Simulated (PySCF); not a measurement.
# C4H11NSi2: runs on many settings, part 2 of 2

PySCF 2.14.0. Atoms count from 0.

## 5. NMR shieldings: BP86/6-31++G**

What the job is given:

```
{"job": {"kind": "nmr", "xc": "BP86", "basis": "6-31++G**", "pop": false, "scf": {"damp": 0.2, "guess": "vsap"}}, "charge": 0, "multiplicity": 1}
C      2.850733    -0.389590     0.541795
C      2.311031     0.098469    -0.563400
Si     0.494923    -0.063376    -1.030967
C     -0.602060     1.376169    -0.440301
C     -1.995513     0.820762    -0.129040
Si    -1.817484    -0.913102     0.628136
N     -0.303723    -1.302883    -0.115078
H      3.898220    -0.278642     0.781299
H      2.256554    -0.928038     1.262882
H      2.948250     0.631201    -1.258169
H      0.380957    -0.320513    -2.478375
H     -0.665901     2.191627    -1.161604
H     -0.175435     1.801212     0.470377
H     -2.560463     0.740793    -1.059324
H     -2.549618     1.510038     0.509151
H     -1.702958    -0.902180     2.092878
H     -2.867558    -1.842747     0.200312
H      0.091284    -2.222884    -0.035513
```

Level: GIAO BP86/6-31++G** NMR shielding, non-relativistic, gas phase.

The program printed:

```text
damping 0.20 in the first 6 cycles
final grid: 138768 points
cycle   1  E = -773.0971041122  dE =  1.784e+01  |g| = 6.066e+00  |ddm| = 6.077e+02
cycle   2  E = -747.6878398466  dE =  2.541e+01  |g| = 9.990e+00  |ddm| = 6.043e+02
cycle   3  E = -644.6889907764  dE =  1.030e+02  |g| = 1.467e+01  |ddm| = 2.778e+03
cycle   4  E = -670.4678738947  dE = -2.578e+01  |g| = 1.195e+01  |ddm| = 2.785e+03
cycle   5  E = -505.4143701422  dE =  1.651e+02  |g| = 2.015e+01  |ddm| = 4.386e+02
cycle   6  E = -493.2879864971  dE =  1.213e+01  |g| = 1.636e+01  |ddm| = 4.367e+02
cycle   7  E = -336.2741426006  dE =  1.570e+02  |g| = 1.933e+01  |ddm| = 1.703e+02
cycle   8  E = -709.3994967383  dE = -3.731e+02  |g| = 1.007e+01  |ddm| = 4.760e+02
cycle   9  E = -729.0663729077  dE = -1.967e+01  |g| = 9.657e+00  |ddm| = 6.036e+02
cycle  10  E = -772.2028911694  dE = -4.314e+01  |g| = 5.723e+00  |ddm| = 7.232e+02
cycle  11  E = -767.3817526646  dE =  4.821e+00  |g| = 6.597e+00  |ddm| = 9.127e+01
cycle  12  E = -792.2309111016  dE = -2.485e+01  |g| = 1.463e+00  |ddm| = 9.083e+01
cycle  13  E = -791.8035548271  dE =  4.274e-01  |g| = 1.933e+00  |ddm| = 8.882e+00
cycle  14  E = -792.7977707881  dE = -9.942e-01  |g| = 3.716e-01  |ddm| = 6.429e+00
cycle  15  E = -792.8319911945  dE = -3.422e-02  |g| = 1.394e-01  |ddm| = 1.057e+00
cycle  16  E = -792.8352071576  dE = -3.216e-03  |g| = 1.060e-01  |ddm| = 5.349e-01
cycle  17  E = -792.8381410245  dE = -2.934e-03  |g| = 2.472e-02  |ddm| = 1.977e-01
cycle  18  E = -792.8382806910  dE = -1.397e-04  |g| = 1.003e-02  |ddm| = 8.630e-02
cycle  19  E = -792.8383076754  dE = -2.698e-05  |g| = 2.916e-03  |ddm| = 3.159e-02
cycle  20  E = -792.8383097528  dE = -2.077e-06  |g| = 4.907e-04  |ddm| = 7.877e-03
cycle  21  E = -792.8383098171  dE = -6.425e-08  |g| = 7.884e-05  |ddm| = 2.030e-03
cycle  22  E = -792.8383098190  dE = -1.889e-09  |g| = 2.518e-05  |ddm| = 3.867e-04
cycle  23  E = -792.8383098191  dE = -1.612e-10  |g| = 1.093e-05  |ddm| = 9.304e-05
converged SCF energy = -792.8383098191

GIAO shielding tensors (ppm)
atom      isotropic    diamagn.    paramagn.     s11        s22        s33       span
  0 C       70.471     257.408    -186.938    -34.306     65.077    180.640    214.945
  1 C       62.728     265.673    -202.945    -38.253     49.598    176.838    215.091
  2 Si     397.242     868.706    -471.463    355.114    396.339    440.274     85.160
  3 C      179.557     256.558     -77.001    170.493    180.301    187.875     17.382
  4 C      183.738     249.863     -66.124    168.544    183.483    199.188     30.644
  5 Si     406.259     872.210    -465.951    367.455    394.498    456.825     89.369
  6 N      253.019     355.258    -102.239    228.873    239.809    290.374     61.501
  7 H       25.346      27.292      -1.946     22.663     25.041     28.333      5.670
  8 H       25.462      34.577      -9.115     21.935     24.332     30.119      8.184
  9 H       25.070      30.030      -4.960     22.850     25.326     27.035      4.185
 10 H       26.296      28.588      -2.292     22.653     23.856     32.380      9.727
 11 H       30.335      32.230      -1.895     25.116     28.654     37.234     12.118
 12 H       30.886      34.677      -3.790     26.373     29.167     37.118     10.745
 13 H       30.506      31.073      -0.567     25.583     28.268     37.667     12.084
 14 H       30.346      30.485      -0.138     25.095     27.995     37.947     12.852
 15 H       26.495      27.843      -1.348     22.656     24.129     32.700     10.043
 16 H       26.569      26.917      -0.347     23.216     24.005     32.487      9.271
 17 H       32.095      35.677      -3.582     23.796     28.227     44.262     20.466
```

Wall time 91 s (1 thread of Intel Xeon Platinum 8488C, shared host); peak memory 0.73 GiB.

The references, computed at this level on geometries of the same kind, shield at (ppm): ¹H TMS 31.82, ¹³C TMS 194.6, ²⁹Si TMS 395.8, ¹⁵N NH3 271.2. Their shielding less the atom's gives the shift. The references are single molecules in the gas phase, so shifts against H2O, NH3, PH3, H3PO4 or CFCl3 are not on the usual liquid scales and can be off by tens of ppm.

| atoms | environment | σ (ppm) | δ (ppm) |
| --- | --- | --- | --- |
| C1 | alkene CH | 62.7 | 131.8 |
| C0 | terminal =CH2 carbon | 70.5 | 124.1 |
| C3 | sp3 CH2 bonded to Si | 179.6 | 15.0 |
| C4 | sp3 CH2 bonded to Si | 183.7 | 10.8 |
| H9 | hydrogen on an alkene CH | 25.07 | 6.75 |
| H7 | hydrogen on a terminal =CH2 carbon | 25.35 | 6.48 |
| H8 | hydrogen on a terminal =CH2 carbon | 25.46 | 6.36 |
| H10 | hydrogen on a silicon bonded to 2 C, N, in a 5-membered ring | 26.30 | 5.53 |
| H15 | hydrogen on a silicon bonded to C, N, in a 5-membered ring | 26.50 | 5.33 |
| H16 | hydrogen on a silicon bonded to C, N, in a 5-membered ring | 26.57 | 5.25 |
| H11 | hydrogen on an sp3 CH2 bonded to Si | 30.33 | 1.49 |
| H14 | hydrogen on an sp3 CH2 bonded to Si | 30.35 | 1.48 |
| H13 | hydrogen on an sp3 CH2 bonded to Si | 30.51 | 1.32 |
| H12 | hydrogen on an sp3 CH2 bonded to Si | 30.89 | 0.94 |
| H17 | hydrogen on a nitrogen bonded to 2 Si, in a 5-membered ring | 32.09 | -0.27 |
| Si2 | silicon bonded to 2 C, N, H, in a 5-membered ring | 397.2 | -1.4 |
| Si5 | silicon bonded to C, N, 2 H, in a 5-membered ring | 406.3 | -10.5 |
| N6 | nitrogen bonded to 2 Si, H, in a 5-membered ring | 253.0 | 18.2 |

Ring of atoms Si2, C3, C4, Si5, N6: NICS(0) -5.0, NICS(1) -2.8, NICS(1)zz -1.0 ppm (means of both faces). The ring holds saturated atoms, so no π current runs round it: these values come from its σ bonds, any local π bonds and neighbouring rings, and say nothing of aromaticity.

The fields below are evaluated on a grid from the run's orbitals.

Frontier orbitals at BP86/6-31++G**, with the share of their density that lies nearest to each atom:

| orbital | energy (eV) | lies on |
| --- | --- | --- |
| HOMO | -5.82 | N6 55 %; H10, H15 about 9 % each; H17 7 % |
| LUMO | -1.44 | C0, C1 about 28 % each; H7, H8, H9 about 8 % each; Si2 7 % |

ELF in a plane through or near 6 of the atoms.

Ten even steps from '0' (0.00) to '9' (1.00):
```
0000000000000000000000000000
0000000000000000000000000000
0000000000000000000000000000
0000000000000000001441000000
0000000000002310016998100000
0000000000018961149999600000
0000000100019985359999700000
0000002440006647627999300000
0000014673116857522421000000
0000003676642585123100000000
0000002556938712025751000000
0000006886837524039997000000
0000039995331464119998000000
0000039992001222101873000000
0000006870000014300110000000
0000000000000025400000000000
0000000000000012100000000000
0000000000000000000000000000
0000000000000000000000000000
0000000000000000000000000000
```
The map spans 13.0 Å across and 10.0 Å up, centred on the molecule. Atoms in the plane (x, y in Å): Si2 (-0.5, -0.5), N6 (0.2, 1.1), H9 (-2.9, -1.3), H13 (2.6, -1.0), H16 (2.7, 1.9), H17 (-0.3, 1.9).

On the surface of density 0.002 e/bohr³ the electrostatic potential runs from -0.58 V near N6 to 1.33 V near H17.

## 6. NMR shieldings: PBE0/6-31++G** in benzene

Settings changed since step 5:

```diff
@@ -1,2 +1,2 @@
-{"job": {"kind": "nmr", "xc": "BP86", "basis": "6-31++G**", "pop": false, "scf": {"damp": 0.2, "guess": "vsap"}}, "charge": 0, "multiplicity": 1}
+{"job": {"kind": "nmr", "xc": "PBE0", "basis": "6-31++G**", "solvent": "benzene", "pop": true}, "charge": 0, "multiplicity": 1}
 C      2.850733    -0.389590     0.541795
```

Level: GIAO PBE0/6-31++G** NMR shielding, non-relativistic, IEF-PCM benzene.

The program printed:

```text
coarse grid: 15480 points
cycle   1  E = -792.2902326497  dE =  6.557e-01  |g| = 5.897e-01  |ddm| = 4.941e+00
cycle   2  E = -792.2208863585  dE =  6.935e-02  |g| = 7.895e-01  |ddm| = 2.817e+00
cycle   3  E = -792.3753472962  dE = -1.545e-01  |g| = 8.263e-02  |ddm| = 1.701e+00
cycle   4  E = -792.3768056415  dE = -1.458e-03  |g| = 3.214e-02  |ddm| = 2.131e-01
cycle   5  E = -792.3770685021  dE = -2.629e-04  |g| = 5.666e-03  |ddm| = 5.803e-02
cycle   6  E = -792.3770756920  dE = -7.190e-06  |g| = 2.165e-03  |ddm| = 1.854e-02
final grid: 138768 points
cycle   7  E = -792.3011119699  dE = -2.475e-05  |g| = 9.295e-03  |ddm| = 7.939e-02
cycle   8  E = -792.3010963145  dE =  1.566e-05  |g| = 1.223e-02  |ddm| = 3.480e-02
cycle   9  E = -792.3011349155  dE = -3.860e-05  |g| = 8.551e-04  |ddm| = 2.203e-02
cycle  10  E = -792.3011350954  dE = -1.799e-07  |g| = 2.319e-04  |ddm| = 1.837e-03
cycle  11  E = -792.3011351072  dE = -1.172e-08  |g| = 6.545e-05  |ddm| = 5.330e-04
cycle  12  E = -792.3011351081  dE = -9.852e-10  |g| = 2.518e-05  |ddm| = 2.503e-04
converged SCF energy = -792.3011351081

GIAO shielding tensors (ppm)
atom      isotropic    diamagn.    paramagn.     s11        s22        s33       span
  0 C       69.562     258.544    -188.982    -43.469     66.814    185.341    228.811
  1 C       64.088     268.773    -204.685    -42.717     52.081    182.899    225.616
  2 Si     409.338     869.884    -460.546    371.056    408.316    448.642     77.586
  3 C      185.479     256.162     -70.683    177.169    186.207    193.062     15.893
  4 C      189.603     250.846     -61.243    175.487    189.239    204.084     28.597
  5 Si     418.293     872.669    -454.375    383.059    407.053    464.769     81.710
  6 N      259.419     355.547     -96.128    235.612    246.899    295.746     60.134
  7 H       25.214      27.230      -2.015     22.397     24.732     28.514      6.118
  8 H       25.382      34.528      -9.146     21.782     24.114     30.250      8.468
  9 H       25.041      29.941      -4.901     23.056     25.094     26.972      3.916
 10 H       26.577      28.721      -2.144     22.935     24.089     32.708      9.773
 11 H       30.428      32.279      -1.851     24.919     28.517     37.847     12.928
 12 H       30.967      34.602      -3.635     26.250     29.050     37.602     11.352
 13 H       30.593      31.327      -0.733     25.471     28.140     38.169     12.697
 14 H       30.445      30.541      -0.096     24.938     27.863     38.535     13.597
 15 H       26.752      28.014      -1.262     22.935     24.344     32.978     10.042
 16 H       26.805      27.030      -0.225     23.451     24.156     32.808      9.357
 17 H       31.831      35.083      -3.251     23.237     27.578     44.679     21.441
```

It took 34 s on 1 thread of Intel Xeon Platinum 8488C, shared host; peak memory 1.1 GiB.

Key values: σ C1 64.1, C0 69.6, C3 185.5, C4 189.6, H9 25.04, H7 25.21 ppm.

## 7. Run by run: NMR shifts

Isotropic shieldings (ppm) of some atoms, chosen among heavy atoms and hydrogens apart, with basis size and wall time:

```
                      run     C3     C4    H10    H17    Si2    Si5     N6  functions  time
           BP86/6-31++G**  179.6  183.7  26.30  32.09  397.2  406.3  253.0        200  91 s
PBE0/6-31++G** in benzene  185.5  189.6  26.58  31.83  409.3  418.3  259.4        200  34 s
```

## 8. Outcome

The summary covers parts 1 to 2.

| quantity | value |
| --- | --- |
| largest coupling of the table (PBE0/pcSseg-0) | ¹J(Si,H) Si2–H10, -277.7 Hz |
| ¹³C shifts against TMS (BP86/6-31++G**) | 131.8, 124.1, 15.0, 10.8 ppm |
| ¹H shifts against TMS (BP86/6-31++G**) | 6.75, 6.48, 6.36, 5.53, 5.33, 5.25, 1.49, 1.48, 1.32, 0.94, -0.27 ppm |
| ²⁹Si shifts against TMS (BP86/6-31++G**) | -1.4, -10.5 ppm |
| ¹⁵N shifts against NH3 (BP86/6-31++G**) | 18.2 ppm |
| potential on the surface of density 0.002 e/bohr³, 1st and 99th percentile | -0.58 V and 1.33 V |
| range of the shielding of Si2 | 397.2 to 409.3 ppm |
| property runs in this session | 5, of which 2 failed and 0 gave unsound results |

In words: Single values in the summary come from the first sound run of each kind (PBE0/pcSseg-0; BP86/6-31++G**), which need not be the best level. Of the pairs tabulated at PBE0/pcSseg-0, Si2–H10 couples most strongly (-277.7 Hz; Fermi contact -278.6 Hz). Couplings across rotatable bonds belong to this one conformer; where others are populated, the observed values are averages. By nearest atom (BP86/6-31++G**), the HOMO sits on N6 55 %; H10, H15 about 9 % each and the LUMO on C0, C1 about 28 % each; H7, H8, H9 about 8 % each. Across the 2 runs the shielding of Si2 moves most, between 397.2 (BP86/6-31++G**) and 409.3 ppm (PBE0/6-31++G** in benzene). Couplings from bases without tight functions are rough.
